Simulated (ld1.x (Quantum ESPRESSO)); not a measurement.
**How the radius of the d waves shapes a TM semilocal potential for Pb**

Aim: generate and test one potential in full, then change the radius of the d waves and see what happens to hardness, ghosts and transferability.

Program: ld1.x (Quantum ESPRESSO) 7.5. Reference atom: Wu–Cohen, scalar-relativistic, spherical and spin-unpolarised. All values are calculated.

2 further runs of the same task are left out: 2 that didn't finish.

## (1) Starting point

Typed settings, in words:

* element: lead (Pb, Z = 82)
* type: norm-conserving Troullier–Martins (semilocal form)
* frozen core: [Xe] 4f14 5d10
* valence charge: 4
* reference configuration: 6s1.75 6p2.25
* partial waves: 6p (bound): rc 1.85 bohr; 6d channel at 0.35 Ry: rc 1.58 bohr; 6s (bound): rc 2.05 bohr
* local potential: the s channel
* core correction: not asked for

An earlier all-electron run gives the scale for the radii.

All-electron outer shells of the reference configuration (Wu–Cohen, scalar-relativistic, ld1.x):

```
shell  level (eV)  outermost node (bohr)  outermost maximum (bohr)
   5p      -86.26                   0.49                      0.88
   5d      -21.56                   0.52                      1.07
   6s      -12.39                   1.01                      1.95
   6p       -3.70                   1.18                      2.63
```

## (2) Generation of the first potential

Input file Pb.in:

```
 &input
   title='Pb', zed=82., rel=1, dft='WC', iswitch=3,
   config='[Xe] 4f14 5d10 6s1.75 6p2.25 6d-2',
   nld=3, rlderiv=2.25, eminld=-3.0, emaxld=5.0, deld=0.02
 /
 &inputp
   pseudotype=1, tm=.true., lloc=0,
   nlcc=.false.,
   file_pseudopw='Pb.pp', file_wfcaegen='ae.wfc', file_wfcncgen='nc.wfc'
 /
3
6P  2  1   2.25   0.00  1.85  1.85  0.0
6D  3  2  -2.00   0.35  1.58  1.58  0.0
6S  1  0   1.75   0.00  2.05  2.05  0.0
 &test
   configts(1)='6s1.75 6p2.25'
 /
```

On the command line:

```console
$ ld1.x < Pb.in > Pb.out
```

What the program wrote to Pb.out (without the banner and most projector matrices):

```text
     Program LD1 v.7.5
     --------------------------- All-electron run ----------------------------

     Pb
     scalar relativistic calculation

     atomic number is 82.00
     dft =WC   lsd =0 sic =0 latt =0  beta=0.20 tr2=1.0E-14
     Exchange-correlation= WC
                           (   1   4  11   4   0   0   0)
     mesh =1281 r(mesh) =  98.81810 a.u. xmin = -7.00 dx = 0.01250
     1 Ry =  13.60569312 eV, c = 137.03599908

     n l     nl                  e(Ry)          e(Ha)          e(eV)
     1 0     1S 1( 2.00)     -6477.5721     -3238.7860    -88131.8579
     2 0     2S 1( 2.00)     -1158.5853      -579.2927    -15763.3566
     2 1     2P 1( 6.00)      -993.7220      -496.8610    -13520.2762
     3 0     3S 1( 2.00)      -278.1352      -139.0676     -3784.2218
     3 1     3P 1( 6.00)      -230.8746      -115.4373     -3141.2089
     4 0     4S 1( 2.00)       -62.9826       -31.4913      -856.9215
     4 1     4P 1( 6.00)       -47.4968       -23.7484      -646.2269
     3 2     3D 1(10.00)      -182.6899       -91.3449     -2485.6222
     5 0     5S 1( 2.00)       -10.6309        -5.3155      -144.6413
     5 1     5P 1( 6.00)        -6.3399        -3.1699       -86.2587
     4 2     4D 1(10.00)       -29.5821       -14.7911      -402.4855
     4 3     4F 1(14.00)        -9.8033        -4.9016      -133.3801
     5 2     5D 1(10.00)        -1.5845        -0.7922       -21.5579
     6 0     6S 1( 1.75)        -0.9105        -0.4552       -12.3875
     6 1     6P 1( 2.25)        -0.2719        -0.1360        -3.6999

     final scf error:  3.6E-15 reached in  29 iterations

     Etot =  -41760.986811 Ry,  -20880.493405 Ha, -568187.171061 eV

     Ekin =   47217.148619 Ry,   23608.574309 Ha,  642422.034250 eV
     Encl = -104285.373194 Ry,  -52142.686597 Ha,-1418874.784894 eV
     Eh   =   16077.296219 Ry,    8038.648109 Ha,  218742.758603 eV
     Exc  =    -770.058455 Ry,    -385.029227 Ha,  -10477.179019 eV

     normalization and overlap integrals

     s(1S/1S) =  1.000000  <r> =   0.0160  <r2> =    0.0004  r(max) =   0.0099
     s(2S/2S) =  1.000000  <r> =   0.0676  <r2> =    0.0054  r(max) =   0.0575
     s(2P/2P) =  1.000000  <r> =   0.0614  <r2> =    0.0046  r(max) =   0.0476
     s(3S/3S) =  1.000000  <r> =   0.1745  <r2> =    0.0349  r(max) =   0.1601
     s(3P/3P) =  1.000000  <r> =   0.1765  <r2> =    0.0361  r(max) =   0.1622
     s(4S/4S) =  1.000000  <r> =   0.3842  <r2> =    0.1666  r(max) =   0.3609
     s(4P/4P) =  1.000000  <r> =   0.4100  <r2> =    0.1910  r(max) =   0.3842
     s(3D/3D) =  1.000000  <r> =   0.1599  <r2> =    0.0299  r(max) =   0.1311
     s(5S/5S) =  1.000000  <r> =   0.8530  <r2> =    0.8153  r(max) =   0.7932
     s(5P/5P) =  1.000000  <r> =   0.9766  <r2> =    1.0761  r(max) =   0.8766
     s(4D/4D) =  1.000000  <r> =   0.4310  <r2> =    0.2144  r(max) =   0.3890
     s(4F/4F) =  1.000000  <r> =   0.4539  <r2> =    0.2467  r(max) =   0.3476
     s(5D/5D) =  1.000000  <r> =   1.3044  <r2> =    1.9840  r(max) =   1.0707
     s(6S/6S) =  1.000000  <r> =   2.2992  <r2> =    6.0033  r(max) =   1.9509
     s(6P/6P) =  1.000000  <r> =   3.2998  <r2> =   12.6946  r(max) =   2.6334

     ------------------------ End of All-electron run ------------------------

     --------------------- Generating NC pseudopotential ---------------------

      Generating local pot.: lloc=0, matching radius rcloc =   2.0500

      Wfc   6P  rcut= 1.856  Using Troullier-Martins method

      Wfc   6D  rcut= 1.597  Using Troullier-Martins method

     ------------------- End of pseudopotential generation -------------------

     [... the all-electron block is printed once more ...]


     Computing logarithmic derivative in   2.25252
     Computing logarithmic derivative in   2.25252
     Computing the partial wave expansion
       no projector for channel:   0
     R is outside the sphere for l=    1 j= 0.00
     R is outside the sphere for l=    2 j= 0.00

     ---------------------- Testing the pseudopotential ----------------------

     Pb
     scalar relativistic calculation

     atomic number is 82.00   valence charge is  4.00
     dft =WC   lsd =0 sic =0 latt =0  beta=0.20 tr2=1.0E-14
     mesh =1281 r(mesh) =  98.81810 xmin = -7.00 dx = 0.01250

     n l     nl             e AE (Ry)        e PS (Ry)    De AE-PS (Ry)
     1 0     6S   1( 1.75)       -0.91047       -0.91047        0.00000
     2 1     6P   1( 2.25)       -0.27194       -0.27193       -0.00001

     eps = 3.7E-15  iter = 24

     Etot =  -41760.986811 Ry,  -20880.493405 Ha, -568187.171061 eV
     Etotps =    -6.772108 Ry,      -3.386054 Ha,     -92.139217 eV

     Ekin =       2.345475 Ry,       1.172737 Ha,      31.911812 eV
     Encl =     -12.448234 Ry,      -6.224117 Ha,    -169.366857 eV
     Ehrt =       5.076898 Ry,       2.538449 Ha,      69.074717 eV
     Ecxc =      -1.710164 Ry,      -0.855082 Ha,     -23.267971 eV
     Epseu=      -0.036082 Ry,      -0.018041 Ha,      -0.490918 eV

     ---------------------- End of pseudopotential test ----------------------
```

Wall time 2.3 s (1 thread, shared host). (Generation and the later configuration tests together.)

Partial waves on a coarse radial grid (AE all-electron, PS pseudo):

| r (bohr) | 6s AE | 6s PS |
| --- | --- | --- |
| 0.103 | -0.1325 | 0.0126 |
| 0.205 | 0.0435 | 0.0259 |
| 0.308 | 0.2474 | 0.0412 |
| 0.410 | 0.0708 | 0.0593 |
| 0.513 | -0.1926 | 0.0816 |
| 0.615 | -0.3512 | 0.1091 |
| 0.718 | -0.3738 | 0.1437 |
| 0.820 | -0.2913 | 0.1860 |
| 0.923 | -0.1470 | 0.2379 |
| 1.025 | 0.0194 | 0.2983 |
| 1.128 | 0.1860 | 0.3673 |
| 1.230 | 0.3352 | 0.4411 |
| 1.332 | 0.4617 | 0.5161 |
| 1.435 | 0.5645 | 0.5879 |
| 1.538 | 0.6429 | 0.6509 |
| 1.640 | 0.6985 | 0.7005 |
| 1.743 | 0.7353 | 0.7356 |
| 1.845 | 0.7555 | 0.7555 |
| 1.948 | 0.7626 | 0.7626 |
| 2.050 | 0.7587 | 0.7587 |
| 2.153 | 0.7461 | 0.7461 |
| 2.255 | 0.7271 | 0.7271 |
| 2.358 | 0.7029 | 0.7029 |
| 2.460 | 0.6753 | 0.6753 |
| 2.562 | 0.6453 | 0.6453 |
| 2.665 | 0.6135 | 0.6135 |

## (3) Transferability test

Input file Pb.test.in:

```
 &input
   title='Pb', zed=82., rel=1, dft='WC', iswitch=2,
   config='[Xe] 4f14 5d10 6s1.75 6p2.25 6d-2'
 /
 &test
   file_pseudo='Pb.pp', nconf=8,
   configts(1)='6s1.75 6p2.25',
   configts(2)='6s2 6p2',
   configts(3)='6s2 6p1',
   configts(4)='6s2 6p0',
   configts(5)='6s2 6p2.3',
   configts(6)='6s1 6p3',
   configts(7)='6s0 6p4',
   configts(8)='6s2 6p1.5'
 /
```

On the command line:

```console
$ ld1.x < Pb.test.in > Pb.test.out
```

Pb.test.out, the pseudopotential blocks:

```text
     ---------------------- Testing the pseudopotential ----------------------

     Pb
     scalar relativistic calculation

     atomic number is 82.00   valence charge is  4.00
     dft =WC   lsd =0 sic =0 latt =0  beta=0.20 tr2=1.0E-14
     mesh =1281 r(mesh) =  98.81810 xmin = -7.00 dx = 0.01250

     n l     nl             e AE (Ry)        e PS (Ry)    De AE-PS (Ry)
     1 0     6S   1( 1.75)       -0.91047       -0.91047        0.00000
     2 1     6P   1( 2.25)       -0.27194       -0.27193       -0.00001

     eps = 6.7E-15  iter = 36

     Etot =  -41760.986811 Ry,  -20880.493405 Ha, -568187.171061 eV
     Etotps =    -6.772108 Ry,      -3.386054 Ha,     -92.139217 eV

     Ekin =       2.345475 Ry,       1.172737 Ha,      31.911812 eV
     Encl =     -12.448234 Ry,      -6.224117 Ha,    -169.366857 eV
     Ehrt =       5.076898 Ry,       2.538449 Ha,      69.074717 eV
     Ecxc =      -1.710164 Ry,      -0.855082 Ha,     -23.267971 eV
     Epseu=      -0.036082 Ry,      -0.018041 Ha,      -0.490918 eV

     ---------------------- End of pseudopotential test ----------------------

     ---------------------- Testing the pseudopotential ----------------------

     Pb
     [...]
     n l     nl             e AE (Ry)        e PS (Ry)    De AE-PS (Ry)
     1 0     6S   1( 2.00)       -0.88910       -0.89019        0.00109
     2 1     6P   1( 2.00)       -0.25760       -0.25743       -0.00017

     eps = 5.3E-15  iter = 32

     Etot =  -41761.145539 Ry,  -20880.572769 Ha, -568189.330664 eV
     Etotps =    -6.931027 Ry,      -3.465514 Ha,     -94.301428 eV
     dEtot_ae =      -0.158728 Ry
     dEtot_ps =      -0.158920 Ry,   Delta E=       0.000192 Ry

     [...]
     ---------------------- End of pseudopotential test ----------------------

     ---------------------- Testing the pseudopotential ----------------------

     Pb
     [...]
     n l     nl             e AE (Ry)        e PS (Ry)    De AE-PS (Ry)
     1 0     6S   1( 2.00)       -1.42097       -1.42479        0.00382
     2 1     6P   1( 1.00)       -0.72570       -0.72596        0.00026

     eps = 8.3E-15  iter = 26

     Etot =  -41760.661029 Ry,  -20880.330514 Ha, -568182.738573 eV
     Etotps =    -6.446228 Ry,      -3.223114 Ha,     -87.705404 eV
     dEtot_ae =       0.325782 Ry
     dEtot_ps =       0.325879 Ry,   Delta E=      -0.000097 Ry

     [...]
     ---------------------- End of pseudopotential test ----------------------

     ---------------------- Testing the pseudopotential ----------------------

     Pb
     [...]
     n l     nl             e AE (Ry)        e PS (Ry)    De AE-PS (Ry)
     1 0     6S   1( 2.00)       -2.02487       -2.03213        0.00725  !
     2 1     6P   1( 0.00)       -1.26105       -1.25412       -0.00693  !

     eps = 3.5E-15  iter = 12

     Etot =  -41759.672680 Ry,  -20879.836340 Ha, -568169.291396 eV
     Etotps =    -5.459168 Ry,      -2.729584 Ha,     -74.275759 eV
     dEtot_ae =       1.314131 Ry
     dEtot_ps =       1.312940 Ry,   Delta E=       0.001191 Ry

     [...]
     ---------------------- End of pseudopotential test ----------------------

     ---------------------- Testing the pseudopotential ----------------------

     Pb
     [...]
     n l     nl             e AE (Ry)        e PS (Ry)    De AE-PS (Ry)
     1 0     6S   1( 2.00)       -0.75110       -0.75198        0.00088
     2 1     6P   1( 2.30)       -0.13630       -0.13612       -0.00018

     eps = 2.0E-15  iter = 30

     Etot =  -41761.204313 Ry,  -20880.602157 Ha, -568190.130335 eV
     Etotps =    -6.989774 Ry,      -3.494887 Ha,     -95.100726 eV
     dEtot_ae =      -0.217503 Ry
     dEtot_ps =      -0.217667 Ry,   Delta E=       0.000164 Ry

     [...]
     ---------------------- End of pseudopotential test ----------------------

     ---------------------- Testing the pseudopotential ----------------------

     Pb
     [...]
     n l     nl             e AE (Ry)        e PS (Ry)    De AE-PS (Ry)
     1 0     6S   1( 1.00)       -0.97101       -0.96573       -0.00528  !
     2 1     6P   1( 3.00)       -0.31219       -0.31203       -0.00016

     eps = 8.9E-15  iter = 43

     Etot =  -41760.500350 Ry,  -20880.250175 Ha, -568180.552419 eV
     Etotps =    -6.287300 Ry,      -3.143650 Ha,     -85.543069 eV
     dEtot_ae =       0.486461 Ry
     dEtot_ps =       0.484808 Ry,   Delta E=       0.001653 Ry

     [...]
     ---------------------- End of pseudopotential test ----------------------

     ---------------------- Testing the pseudopotential ----------------------

     Pb
     [...]
     n l     nl             e AE (Ry)        e PS (Ry)    De AE-PS (Ry)
     1 0     6S   1( 0.00)       -1.04499       -1.02191       -0.02308  !
     2 1     6P   1( 4.00)       -0.36069       -0.35911       -0.00158

     eps = 5.5E-15  iter = 18

     Etot =  -41759.828772 Ry,  -20879.914386 Ha, -568171.415145 eV
     Etotps =    -5.627069 Ry,      -2.813535 Ha,     -76.560176 eV
     dEtot_ae =       1.158038 Ry
     dEtot_ps =       1.145038 Ry,   Delta E=       0.013000 Ry

     [...]
     ---------------------- End of pseudopotential test ----------------------

     ---------------------- Testing the pseudopotential ----------------------

     Pb
     [...]
     n l     nl             e AE (Ry)        e PS (Ry)    De AE-PS (Ry)
     1 0     6S   1( 2.00)       -1.14358       -1.14565        0.00206
     2 1     6P   1( 1.50)       -0.48129       -0.48136        0.00007

     eps = 3.0E-15  iter = 30

     Etot =  -41760.961884 Ry,  -20880.480942 Ha, -568186.831913 eV
     Etotps =    -6.747323 Ry,      -3.373662 Ha,     -91.802008 eV
     dEtot_ae =       0.024927 Ry
     dEtot_ps =       0.024784 Ry,   Delta E=       0.000143 Ry

     [...]
     ---------------------- End of pseudopotential test ----------------------
```

Energies count from the reference configuration 6s1.75 6p2.25; the error is all-electron less pseudo.

| valence configuration | charge | ΔE all-electron (eV) | error AE − PS (meV) |
| --- | --- | --- | --- |
| 6s2 6p2 | 0 | -2.160 | +2.6 |
| 6s2 6p1 | +1 | 4.432 | -1.3 |
| 6s2 6p0 | +2 | 17.880 | +16 |
| 6s2 6p2.3 | -0.3 | -2.959 | +2.2 |
| 6s1 6p3 | 0 | 6.619 | +22 |
| 6s0 6p4 | 0 | 15.756 | +177 |
| 6s2 6p1.5 | +0.5 | 0.339 | +1.9 |

## (4) Logarithmic derivatives

Taken from the files of the generation run. The phase is arctan(r·u′/u) with u = r·R, unwrapped, with energies in Ry. A pole is an energy at which the radial function vanishes at the test radius. The pseudo phase is shifted by a multiple of π to meet the all-electron one at the reference energy. Levels narrower than the energy grid can be missing from the poles. The last column is the largest difference on the grid between −1 and +1 Ry.

| channel | radius (bohr) | reference (Ry) | poles AE | poles PS | window around the reference with phases within 0.05 rad (Ry) | largest difference near zero (rad) |
| --- | --- | --- | --- | --- | --- | --- |
| s | 2.25 | -0.91 | 1.81 | 1.66 | below 3.7 | 0.007 |
| p | 2.25 | -0.27 | 4.14 | 2.02 | below 0.4 | 0.096 |
| d | 2.25 | 0.35 | -1.20 | none | -0.2 to 0.8 | 0.133 |

Phases (rad) along the scan:

| E (Ry) | d AE | d PS | s AE | s PS |
| --- | --- | --- | --- | --- |
| -3.00 | 1.243 | -1.768 | 1.167 | 1.164 |
| -2.52 | 1.146 | -1.776 | 1.073 | 1.069 |
| -2.04 | 0.749 | -1.784 | 0.902 | 0.897 |
| -1.56 | -1.254 | -1.794 | 0.522 | 0.518 |
| -1.08 | -1.615 | -1.804 | -0.270 | -0.270 |
| -0.60 | -1.720 | -1.816 | -0.946 | -0.947 |
| -0.12 | -1.785 | -1.829 | -1.243 | -1.246 |
| 0.36 | -1.845 | -1.844 | -1.387 | -1.392 |
| 0.84 | -1.914 | -1.861 | -1.471 | -1.478 |
| 1.32 | -2.007 | -1.882 | -1.528 | -1.537 |
| 1.80 | -2.154 | -1.905 | -1.570 | -1.583 |
| 2.28 | -2.425 | -1.934 | -1.605 | -1.622 |
| 2.76 | -2.961 | -1.968 | -1.635 | -1.659 |
| 3.24 | -3.667 | -2.010 | -1.665 | -1.698 |
| 3.72 | -4.109 | -2.063 | -1.694 | -1.744 |
| 4.20 | -4.329 | -2.132 | -1.726 | -1.805 |
| 4.68 | -4.452 | -2.223 | -1.764 | -1.899 |

[end of part 1 of 2]
